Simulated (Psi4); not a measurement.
**CH3Cl2Si (SMILES [CH2][SiH](Cl)Cl) at UBHLYP/6-31G(d) (spherical functions)**

What is the vertical doublet–quartet gap of CH3Cl2Si at UBHLYP/6-31G* (spherical functions)? 

The calculation is run with Psi4 1.11.

3 further runs of the same task are left out: 3 that didn't finish.

## Step 1: The molecule

The species is CH3Cl2Si (7 atoms), meant as a doublet with charge 0. SMILES: `[CH2][SiH](Cl)Cl`. Geometry: relaxed at PBE0-D4/def2-TZVP. This is one conformer, not always the lowest.

Bond lengths: C1–Si2 1.823 Å, Si2–Cl3 2.049 Å, Si2–Cl4 2.049 Å, C1–H5 1.085 Å, C1–H6 1.085 Å, Si2–H7 1.475 Å. Angles: C1–Si2–Cl3 110.0°, C1–Si2–Cl4 110.0°, Cl3–Si2–Cl4 107.9°, C1–Si2–H7 112.5°, Cl3–Si2–H7 108.1°, Cl4–Si2–H7 108.2°, Si2–C1–H5 122.1°, Si2–C1–H6 122.1°, H5–C1–H6 115.8°.

## Step 2: Energy and forces at UBHLYP/6-31G(d) (spherical functions)

ch3cl2si.xyz reads:

```xyz
7
CH3Cl2Si
C     -0.692700     0.892600     0.197500
Si     0.466300    -0.499500    -0.003900
Cl     1.593800    -0.235400    -1.694300
Cl    -0.574000    -2.252500    -0.209200
H     -1.447700     1.127200    -0.545500
H     -0.668800     1.540600     1.067500
H      1.384500    -0.641000     1.142000
```

ch3cl2si.py reads:

```python
import psi4

psi4.set_memory('2200 MB')
psi4.set_num_threads(1)
psi4.set_output_file('output.dat', False)

with open('ch3cl2si.xyz') as f:
    atoms = ''.join(f.readlines()[2:])
m = psi4.geometry('0 2\n' + atoms + 'symmetry c1')

psi4.set_options({
    'basis': '6-31G*',
    'reference': 'uks',
    'puream': True,
    'e_convergence': 1e-09,
    'd_convergence': 1e-08,
    'scf_type': 'pk',
    'dft_radial_points': 99,
    'dft_spherical_points': 590,
    'maxiter': 100,
})

e_tot, wfn = psi4.gradient('bhhlyp', return_wfn=True)
print('gradient / Eh bohr^-1')
print(e_tot.np.round(6))
print(f'energy = {wfn.energy():.10f} Eh')
```

On the command line:

```console
$ python ch3cl2si.py
```

output.dat:

```text
[...]
  Running in c1 symmetry.
[...]
  Nuclear repulsion =  261.789143782980091
[...]
  Multiplicity = 2
[...]
  Nalpha       = 29
  Nbeta        = 28
[...]
    Number of basis functions: 74
[...]
   @UKS iter   1: -1249.69516046119475   -3.14554e-01   4.67108e-03 ADIIS/DIIS
[...]
   @UKS iter  12: -1249.76929401144344   -3.63798e-12   6.13109e-09 DIIS
[...]
   @S^2 Observed:                7.542997593E-01
[...]
    Orbital Energies [Eh]
    ---------------------
    Alpha Occupied:
       1A   -102.789734     2A   -102.789659     3A    -67.221890
       4A    -10.623101     5A     -9.883802     6A     -9.883722
       7A     -7.533768     8A     -7.533702     9A     -7.529021
      10A     -7.528945    11A     -7.528766    12A     -7.528687
      13A     -5.685087    14A     -3.949830    15A     -3.948275
      16A     -3.946020    17A     -0.965095    18A     -0.936094
      19A     -0.820935    20A     -0.612098    21A     -0.528454
      22A     -0.479520    23A     -0.473889    24A     -0.465099
      25A     -0.403885    26A     -0.399727    27A     -0.384762
      28A     -0.381150    29A     -0.325019
    Alpha Virtual:
[...]
  @UKS Final Energy: -1249.76929401144344
   => Energetics <=
    Nuclear Repulsion Energy =            261.7891437829800907
    One-Electron Energy =               -2246.5569594774297002
    Two-Electron Energy =                 778.1430038692689095
    DFT Exchange-Correlation Energy =     -43.1444821862625290
    Empirical Dispersion Energy =           0.0000000000000000
    VV10 Nonlocal Energy =                  0.0000000000000000
    Total Energy =                      -1249.7692940114432076
[...]
 Multipole Moments:
 ------------------------------------------------------------------------------------
     Multipole            Electronic (a.u.)      Nuclear  (a.u.)        Total (a.u.)
 ------------------------------------------------------------------------------------
 L = 1.  Multiply by 2.5417464519 to convert [e a0] to [Debye]
 Dipole X            :          1.6816748           -1.9619314           -0.2802566
 Dipole Y            :         -4.2095036            4.9504236            0.7409200
 Dipole Z            :         -3.2621595            3.8587550            0.5965955
 Magnitude           :                                                    0.9916816
[...]
  -Total Gradient:
     Atom            X                  Y                   Z
    ------   -----------------  -----------------  -----------------
       1        0.003543940652    -0.004394960803    -0.000841500810
       2       -0.003200428859    -0.000685067736    -0.005560096628
       3       -0.002294658338    -0.000492706665     0.002652367130
       4        0.001625190487     0.003132469268    -0.000031240613
       5       -0.002764417551     0.000536742589    -0.003134953848
       6        0.000293641057     0.002345598872     0.003445458592
       7        0.002794129200    -0.000438923487     0.003470605894
[...]
```

On the terminal:

```text
gradient / Eh bohr^-1
[[ 3.544e-03 -4.395e-03 -8.420e-04]
 [-3.200e-03 -6.850e-04 -5.560e-03]
 [-2.295e-03 -4.930e-04  2.652e-03]
 [ 1.625e-03  3.132e-03 -3.100e-05]
 [-2.764e-03  5.370e-04 -3.135e-03]
 [ 2.940e-04  2.346e-03  3.445e-03]
 [ 2.794e-03 -4.390e-04  3.471e-03]]
energy = -1249.7692940114 Eh
```

Wall time 49 s (1 thread of Intel Xeon Platinum 8259CL at 2.50GHz (Skylake/Cascade Lake), shared host); peak memory 0.93 GiB.

## Step 3: The quartet, same level

job.in reads:

```
memory 2.2 GB

molecule system {
  0 4
  C
  Si 1 1.822577
  Cl 2 2.049014 1 110.0375
  Cl 2 2.048751 1 109.98181 3 -118.70851
  H 1 1.084948 2 122.14119 4 -58.24878
  H 1 1.085069 5 115.80329 2 179.84052
  H 2 1.475195 1 112.53432 5 -178.91823
  symmetry c1
  no_reorient
  no_com
}

set basis 6-31G*
set reference uks
set puream true
set e_convergence 1e-09
set d_convergence 1e-08
set scf_type pk
set dft_radial_points 99
set dft_spherical_points 590
set maxiter 100

gradient('bhhlyp')
print_variables()
```

On the command line:

```console
$ psi4 job.in job.out -n 1
```

job.out:

```text
[...]
  Running in c1 symmetry.
[...]
  Nuclear repulsion =  261.789124727627154
[...]
  Multiplicity = 4
[...]
  Nalpha       = 30
  Nbeta        = 27
[...]
    Number of basis functions: 74
[...]
   @UKS iter   1: -1249.38018784155611    4.17754e-04   4.73912e-03 ADIIS/DIIS
[...]
   @UKS iter  42: -1249.46524968844983    2.13731e-11   7.28090e-09 DIIS
[...]
   @S^2 Observed:                3.761777654E+00
[...]
    Orbital Energies [Eh]
    ---------------------
    Alpha Occupied:
       1A   -102.818363     2A   -102.798212     3A    -67.161902
       4A    -10.640825     5A     -9.911840     6A     -9.891889
       7A     -7.564754     8A     -7.559294     9A     -7.554295
      10A     -7.542742    11A     -7.540076    12A     -7.535101
      13A     -5.638189    14A     -3.901398    15A     -3.900347
      16A     -3.896344    17A     -0.988034    18A     -0.957560
      19A     -0.831895    20A     -0.628314    21A     -0.538058
      22A     -0.492589    23A     -0.490343    24A     -0.482144
      25A     -0.436600    26A     -0.420909    27A     -0.411513
      28A     -0.400965    29A     -0.336070    30A     -0.076736
    Alpha Virtual:
[...]
  @UKS Final Energy: -1249.46524968844983
   => Energetics <=
    Nuclear Repulsion Energy =            261.7891247276271542
    One-Electron Energy =               -2246.3791785932107814
    Two-Electron Energy =                 778.2506238055860877
    DFT Exchange-Correlation Energy =     -43.1258196284522199
    Empirical Dispersion Energy =           0.0000000000000000
    VV10 Nonlocal Energy =                  0.0000000000000000
    Total Energy =                      -1249.4652496884498305
[...]
 Multipole Moments:
 ------------------------------------------------------------------------------------
     Multipole            Electronic (a.u.)      Nuclear  (a.u.)        Total (a.u.)
 ------------------------------------------------------------------------------------
 L = 1.  Multiply by 2.5417464519 to convert [e a0] to [Debye]
 Dipole X            :         -2.6504051            3.1613071            0.5109019
 Dipole Y            :         -1.7874903            1.8689052            0.0814149
 Dipole Z            :          4.6345215           -5.4551992           -0.8206777
 Magnitude           :                                                    0.9701345
[...]
  -Total Gradient:
     Atom            X                  Y                   Z
    ------   -----------------  -----------------  -----------------
       1       -0.012636601097    -0.005278924268     0.023784723800
       2       -0.006917535947    -0.018887193834     0.004454498633
       3       -0.025739680684     0.090278426811    -0.016568144965
       4        0.056207635089    -0.059902547473    -0.012627911964
       5       -0.001281374818    -0.000549124843    -0.005041471496
       6        0.003382543238     0.000955111141     0.001271575532
       7       -0.013014686698    -0.006615372956     0.004723440306
[...]
```

It took 1.7 min on 1 thread of Intel Xeon Platinum 8259CL at 2.50GHz (Skylake/Cascade Lake), shared host; peak memory 0.93 GiB.

## Step 4: Outcome

Level: UBHLYP/6-31G* (spherical functions).

```
                                        quantity           value
                           doublet: total energy  -1249.76929 Eh
                          doublet: dipole moment          2.52 D
     doublet: HOMO energy (highest over α and β)        -8.84 eV
      doublet: LUMO energy (lowest over α and β)        -1.73 eV
                                   doublet: ⟨S²⟩           0.754
               doublet: largest force on an atom      0.332 eV/Å
                           quartet: total energy  -1249.46525 Eh
                          quartet: dipole moment          2.47 D
     quartet: HOMO energy (highest over α and β)        -2.09 eV
                                   quartet: ⟨S²⟩           3.762
               quartet: largest force on an atom      4.902 eV/Å
vertical energy of the quartet above the doublet        8.273 eV
```

At this shape the quartet lies 8.27 eV (798 kJ/mol) above the doublet. The largest force (doublet) is 0.33 eV/Å: the shape isn't a stationary point for this species at this level.
